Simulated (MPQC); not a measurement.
**Be2H4 ((HBe-mu-H)2) at 6 levels**

Aim: a comparison of 6 runs (HF/STO-3G, HF/3-21G, HF/def2-SVP, PBE/STO-3G, B3LYP/6-31G*, MP2/def2-SVPD) of Be2H4 ((HBe-mu-H)2). 

The calculation is run with MPQC 2.3.1.

3 further runs of the same task are left out: 3 set aside as unsound or not needed.

## 1. The system as given

The species is Be2H4 (6 atoms), meant as a singlet with charge 0. The shape comes from GFN2-xTB, which is rough for such elements, and wasn't checked as a minimum.

Bond lengths: Be1–H2 1.292 Å, Be1–H3 1.475 Å, H3–Be4 1.481 Å, Be4–H5 1.293 Å, Be1–H6 1.483 Å, Be4–H6 1.475 Å. Angles: Be1–H3–Be4 87.5°, Be1–H6–Be4 87.4°, H2–Be1–H3 134.0°, H2–Be1–H6 133.5°, H3–Be1–H6 92.5°, H3–Be4–H5 133.5°, H3–Be4–H6 92.6°, H5–Be4–H6 133.9°.

## 2. Energy and gradient at HF/STO-3G (run 1)

mol.in

```
% emacs should use -*- KeyVal -*- mode
molecule<Molecule>: (
  symmetry = c1
  unit = bohr
  { atoms geometry } = {
    Be [ -0.88301233 1.71080686 0.15892597 ]
    H  [ -1.98120777 3.88021245 0.37953259 ]
    H  [ -1.78822893 -0.92488866 0.14724746 ]
    Be [ 0.88072576 -1.71001317 -0.16406602 ]
    H  [ 1.98423133 -3.88083606 -0.35740390 ]
    H  [ 1.78749194 0.92471858 -0.16423610 ]
  }
)
basis<GaussianBasisSet>: (
  name = "STO-3G"
  molecule = $:molecule
  basisdir = "."
  puream = yes
)
mpqc: (
  checkpoint = no
  savestate = no
  restart = no
  do_energy = yes
  do_gradient = yes
  optimize = no
  mole<CLHF>: (
    molecule = $:molecule
    basis = $:basis
    total_charge = 0
    memory = 1000000000
    print_evals = yes
    print_npa = yes
    maxiter = 120
    value_accuracy = 1e-08
    guess_wavefunction<CLHF>: (
      molecule = $:molecule
      total_charge = 0
      memory = 1000000000
      value_accuracy = 1e-3
      basis<GaussianBasisSet>: (
        name = "3-21G"
        molecule = $:molecule
      )
    )
  )
)
```

The basis set STO-3G is read from a file made from the Basis Set Exchange's data (not shown).

Run with:

```console
$ mpqc mol.in > mol.out
```

Output:

```text
MPQC: Massively Parallel Quantum Chemistry
[...]
      CLSCF::init: total charge = 0
[...]
      nbasis = 26
[...]
      iter     1 energy =  -31.1764449632 delta = 1.60943e-01
[...]
  LUMO is     7   A =   0.115249
  total scf energy =  -31.1533166614
[...]
Value of the MolecularEnergy:  -31.1533166614
  Gradient of the MolecularEnergy:
      1   -0.0049068643
      2    0.0082688770
      3    0.0007742940
      4   -0.0013378158
      5    0.0026949588
      6    0.0003584931
      7   -0.0008481689
      8   -0.0000827518
      9    0.0000144115
     10    0.0044373805
     11   -0.0079238202
     12   -0.0007101172
[...]
      symmetry = c1
[...]
```

It took 0.38 s on 1 thread of AMD EPYC 7R43 (Zen 3), shared host.

## 3. Energy and forces at HF/3-21G (run 2)

input.in

```
molecule<Molecule>: (
  symmetry = c1
  unit = angstrom
  { atoms geometry } = {
    Be [ -0.467270     0.905320     0.084100 ]
    H  [ -1.048410     2.053320     0.200840 ]
    H  [ -0.946290    -0.489430     0.077920 ]
    Be [ 0.466060    -0.904900    -0.086820 ]
    H  [ 1.050010    -2.053650    -0.189130 ]
    H  [ 0.945900     0.489340    -0.086910 ]
  }
)
basis<GaussianBasisSet>: (
  name = "3-21G"
  molecule = $:molecule
  basisdir = "."
  puream = yes
)
mpqc: (
  checkpoint = no
  savestate = no
  restart = no
  do_energy = yes
  do_gradient = yes
  optimize = no
  mole<CLHF>: (
    molecule = $:molecule
    basis = $:basis
    total_charge = 0
    memory = 1000000000
    print_evals = yes
    print_npa = yes
    maxiter = 120
    value_accuracy = 1e-08
    guess_wavefunction<ExtendedHuckelWfn>: (
      molecule = $:molecule
      total_charge = 0
      multiplicity = 1
      basis<GaussianBasisSet>: (
        name = "STO-3G"
        molecule = $:molecule
      )
    )
  )
)
```

The basis set 3-21G is read from a file made from the Basis Set Exchange's data (not shown).

Run with:

```console
$ mpqc -o input.out input.in
```

Output:

```text
MPQC: Massively Parallel Quantum Chemistry
[...]
  CLSCF::init: total charge = 0
[...]
  nbasis = 26
[...]
  iter     1 energy =  -22.0887976981 delta = 1.24870e-01
[...]
  LUMO is     7   A =   0.025457
  total scf energy =  -31.3767994294
[...]
Value of the MolecularEnergy:  -31.3767994294
  Gradient of the MolecularEnergy:
      1   -0.0066658934
      2    0.0116982872
      3    0.0012014444
      4    0.0067852625
      5   -0.0133485424
      6   -0.0012706653
      7    0.0021846056
      8    0.0016322998
      9   -0.0002184868
     10    0.0062955784
     11   -0.0113759499
     12   -0.0009978676
[...]
      symmetry = c1
[...]
```

It took 0.56 s on 1 thread of AMD EPYC 7R43 (Zen 3), shared host.

## 4. Energy and forces at HF/def2-SVP (run 3)

mol.in

```
molecule<Molecule>: (
   symmetry = c1
   unit = angstrom
   { atoms geometry } = {
      Be [ -0.467270 0.905320 0.084100 ]
      H  [ -1.048410 2.053320 0.200840 ]
      H  [ -0.946290 -0.489430 0.077920 ]
      Be [ 0.466060 -0.904900 -0.086820 ]
      H  [ 1.050010 -2.053650 -0.189130 ]
      H  [ 0.945900 0.489340 -0.086910 ]
   }
)
basis<GaussianBasisSet>: (
   name = "def2-SVP"
   molecule = $:molecule
   basisdir = "."
   puream = yes
)
mpqc: (
   checkpoint = no
   savestate = no
   restart = no
   do_energy = yes
   do_gradient = yes
   optimize = no
   mole<CLHF>: (
      molecule = $:molecule
      basis = $:basis
      total_charge = 0
      memory = 1000000000
      print_evals = yes
      print_npa = yes
      maxiter = 120
      value_accuracy = 1e-08
      guess_wavefunction<CLHF>: (
         molecule = $:molecule
         total_charge = 0
         memory = 1000000000
         value_accuracy = 1e-3
         basis<GaussianBasisSet>: (
            name = "STO-3G"
            molecule = $:molecule
         )
      )
   )
)
```

The basis set def2-SVP is read from a file made from the Basis Set Exchange's data (not shown).

Run with:

```console
$ mpqc mol.in > mol.out
```

Output:

```text
MPQC: Massively Parallel Quantum Chemistry
[...]
      CLSCF::init: total charge = 0
[...]
      nbasis = 14
[...]
      iter     1 energy =  -31.0557201452 delta = 3.33541e-01
[...]
  LUMO is     7   A =   0.019938
  total scf energy =  -31.5386720455
[...]
Value of the MolecularEnergy:  -31.5386720455
  Gradient of the MolecularEnergy:
      1   -0.0070700043
      2    0.0126401320
      3    0.0012841529
      4    0.0065054681
      5   -0.0128566269
      6   -0.0012173746
      7    0.0010150668
      8    0.0010151295
      9   -0.0001239228
     10    0.0067074047
     11   -0.0123248973
     12   -0.0010735744
[...]
      symmetry = c1
[...]
```

Run time: 1.3 s. Hardware: 1 thread of AMD EPYC 7R43 (Zen 3), shared host.

Runs 4 to 5 aren't shown in full; the table further down has their settings and results.

## 5. Energy and gradient at MP2/def2-SVPD (run 6)

run.in

```
% Be2H4
molecule<Molecule>: (
    symmetry = c1
    unit = angstrom
    { atoms geometry } = {
        Be [ -0.467270     0.905320     0.084100 ]
        H  [ -1.048410     2.053320     0.200840 ]
        H  [ -0.946290    -0.489430     0.077920 ]
        Be [ 0.466060    -0.904900    -0.086820 ]
        H  [ 1.050010    -2.053650    -0.189130 ]
        H  [ 0.945900     0.489340    -0.086910 ]
    }
)
basis<GaussianBasisSet>: (
    name = "def2-SVPD"
    molecule = $:molecule
    basisdir = "."
    puream = yes
)
mpqc: (
    checkpoint = no
    savestate = no
    restart = no
    do_energy = yes
    do_gradient = yes
    optimize = no
    mole<MBPT2>: (
        molecule = $:molecule
        basis = $:basis
        memory = 1000000000
        method = mp
        nfzc = 0
        reference<CLHF>: (
            molecule = $:molecule
            basis = $:basis
            total_charge = 0
            memory = 1000000000
            print_evals = yes
            maxiter = 120
            value_accuracy = 1e-08
            guess_wavefunction<CLHF>: (
                molecule = $:molecule
                total_charge = 0
                memory = 1000000000
                value_accuracy = 1e-3
                basis<GaussianBasisSet>: (
                    name = "STO-3G"
                    molecule = $:molecule
                )
            )
        )
    )
)
```

The basis set def2-SVPD is read from a file made from the Basis Set Exchange's data (not shown).

Run with:

```console
$ mpqc run.in > run.out
```

Output:

```text
MPQC: Massively Parallel Quantum Chemistry
[...]
      CLSCF::init: total charge = 0
[...]
      nbasis = 14
[...]
      iter     1 energy =  -31.0557201452 delta = 3.33541e-01
[...]
  LUMO is     7   A =   0.009372
  total scf energy =  -31.5428013028
[...]
  MP2 correlation energy [au]:         -0.107990348746
  MP2 energy [au]:                    -31.650791651595
[...]
Value of the MolecularEnergy:  -31.6507916516
  Gradient of the MolecularEnergy:
      1   -0.0070166748
      2    0.0124016001
      3    0.0012772056
      4    0.0049867543
      5   -0.0097960904
      6   -0.0009222895
      7   -0.0027713279
      8   -0.0009546834
      9    0.0001898639
     10    0.0066726886
     11   -0.0121036681
     12   -0.0010600471
[...]
        symmetry = c1
[...]
```

Wall time 8.1 s (1 thread of AMD EPYC 7R43 (Zen 3), shared host); peak memory 0.2 GiB.

## 6. Overview of the runs

```tsv
run	level	starting guess	integration grid	energy (Eh)	HOMO energy (eV)	LUMO energy (eV)	HOMO–LUMO gap (eV)	wall time
1	HF/STO-3G	3-21G	–	-31.153317	-11.68	3.14	14.82	0.38 s
2	HF/3-21G	huckel STO-3G	–	-31.376799	-12.27	0.69	12.96	0.56 s
3	HF/def2-SVP	STO-3G	–	-31.538672	-12.25	0.54	12.80	1.3 s
4	PBE/STO-3G	STO-3G	xfine	-31.362282	-6.84	-2.05	4.79	6.6 s
5	B3LYP/6-31G* (spherical functions)	STO-3G	xfine	-31.883477	-8.57	-2.31	6.26	17 s
6	MP2/def2-SVPD	STO-3G	–	-31.650792	-12.28	0.26	12.54	8.1 s
```

## 7. Outcome

| quantity | value |
| --- | --- |
| run 6: total energy | -31.65079 Eh |
| run 6: HOMO energy (Hartree–Fock orbitals) | -12.28 eV |
| run 6: LUMO energy (Hartree–Fock orbitals) | 0.26 eV |
| run 6: HOMO–LUMO gap (Hartree–Fock orbitals) | 12.54 eV |
| run 6: correlation energy | -108.0 mEh |
| run 6: largest force on an atom | 0.736 eV/Å |

Over runs 1, 2, 3, 4, 5 the HOMO–LUMO gap runs from 4.79 eV (PBE/STO-3G) to 14.82 eV (HF/STO-3G). Exact exchange widens orbital gaps. Totals of different functionals can't be ranked against each other. In runs 1, 4 the basis is minimal, so the values are rough. All runs together took 34 s, the longest 17 s.
